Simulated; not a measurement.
# Lu2Au: one candidate of a structure search

The task: take a trial cell of Lu2Au to zero force and stress.

Method: DFT PBE, scalar-relativistic, plane waves, PAW.

### Step 1. The system as given

Symmetry: P4/mmm, No. 123, tetragonal system. Conventional cell: a = 5.651 Å, b = 5.651 Å, c = 3.848 Å, α = 90.00°, β = 90.00°, γ = 90.00°. Au (site symmetry 4/mmm) has 2 Lu at 1.92 Å as nearest neighbours.

As a file:

```
Lu Au
1.0
     5.65144    0.00000    0.00000
     0.00000    5.65144    0.00000
     0.00000    0.00000    3.84838
Lu Au
2 1
Direct
  0.50000 0.50000 0.50000
  0.00000 0.00000 0.50000
  0.50000 0.50000 0.00000
```

Recipe of the guess: random cell by space group and Wyckoff sites (P4/mmm, No. 123). Lengths come from tabulated atomic sizes and are only a guess.

### Step 2. Probe: one point on a coarse mesh

input.yaml

```yaml
crystal:
  lattice:
    - [5.65143683, 0.0, 0.0]
    - [0.0, 5.65143683, 0.0]
    - [0.0, 0.0, 3.84837865]
  atoms:
    - { symbol: Lu, position: [0.5, 0.5, 0.5] }
    - { symbol: Lu, position: [0.0, 0.0, 0.5] }
    - { symbol: Au, position: [0.5, 0.5, 0.0] }
basis:
  ecutwfc: 420
kpoints:
  mp_grid: { grid: [4, 4, 4] }
hamiltonian:
  xc: pbe
scf:
  occupations: { method: gaussian, width: 0.1 }
  lower_state_search: "off"
output:
  forces: true
  stress: true
  eigenvalues: true
```

Run with:

```
$ dft run input.yaml --threads 1 --pin off --max-ram 2560MiB --backend cpu --events-out ev --progress --plain --runs-dir out
```

The program printed, cut to the lines that bear on the results:

```text
Warning: RAYON_NUM_THREADS=1 ignored (pool sized by the plan → 1); use --threads N
[...]
Pseudopotentials: kind: paw
Pseudopotential: Lu, paw, valence charge 25, recommended cutoff 420 eV (normal), Lu.paw
Pseudopotential: Au, paw, valence charge 19, recommended cutoff 420 eV (normal), Au.paw
Functional definition: PBE
[...]
Crystal: 3 atoms, lattice volume = 122.912 Å³
Basis set: ecut = 420 eV, 2425 PW (Γ), exchange–correlation on 80×80×54 points (8 copies of the dense FFT grid, shifted against one another)
Bands: 42, of which v1, the nominal top of the filled ones, is band 35 counted from 1 (34 counted from 0)
Symmetry: 16 space group operations
Space group: P4/mmm (ITA 123), of the structure as read, at distance tolerance 5.0e-5 Å
[...]
SCF iter  12: F=-42599.092957 eV  HF=-42599.092957 eV  |F-HF|=3.41e-8  |Δ(HF+E_count)|=   4.68e-9  Δρ=4.14e-6  dr2=3.07e-8  ethr=1.45e-10  ⟨swp⟩=13.8  Hψ=4673  notcnv=0
[...]
SCF converged after 12 iterations
Free energy (F): -42599.092957 eV
[...]
E sigma→0 (E₀):  -42599.077475 eV
Entropy (-TS):   -0.030964 eV (-10.321 meV/atom)
Fermi energy:    8.536017 eV
[...]
--- Forces (eV/Å), atoms counted from 1 ---
  atom   1  Lu     0.00000000     0.00000000     0.00000000
  atom   2  Lu    -0.00000000     0.00000000     0.00000000
  atom   3  Au     0.00000000    -0.00000000     0.00000000
[...]
--- Stress (GPa, compression-positive) ---
       -5.952447       0.000000       0.000000
        0.000000      -5.952447       0.000000
        0.000000       0.000000     121.434279
  P = ⅓ Tr σ = 36.5098 GPa (365.098 kbar)
--- Band table (eV; the first three rows and the last of 18) ---
[...]
```

It took 7.4 s on 1 thread of Arm Neoverse V2, shared host; peak memory 0.4 GiB.

Read-out: pressure 36.5 GPa, largest force 0.00 eV/Å, gap on this mesh none (metal). A guess like this is first relaxed loosely on the coarse mesh.

[end of part 1 of 3]
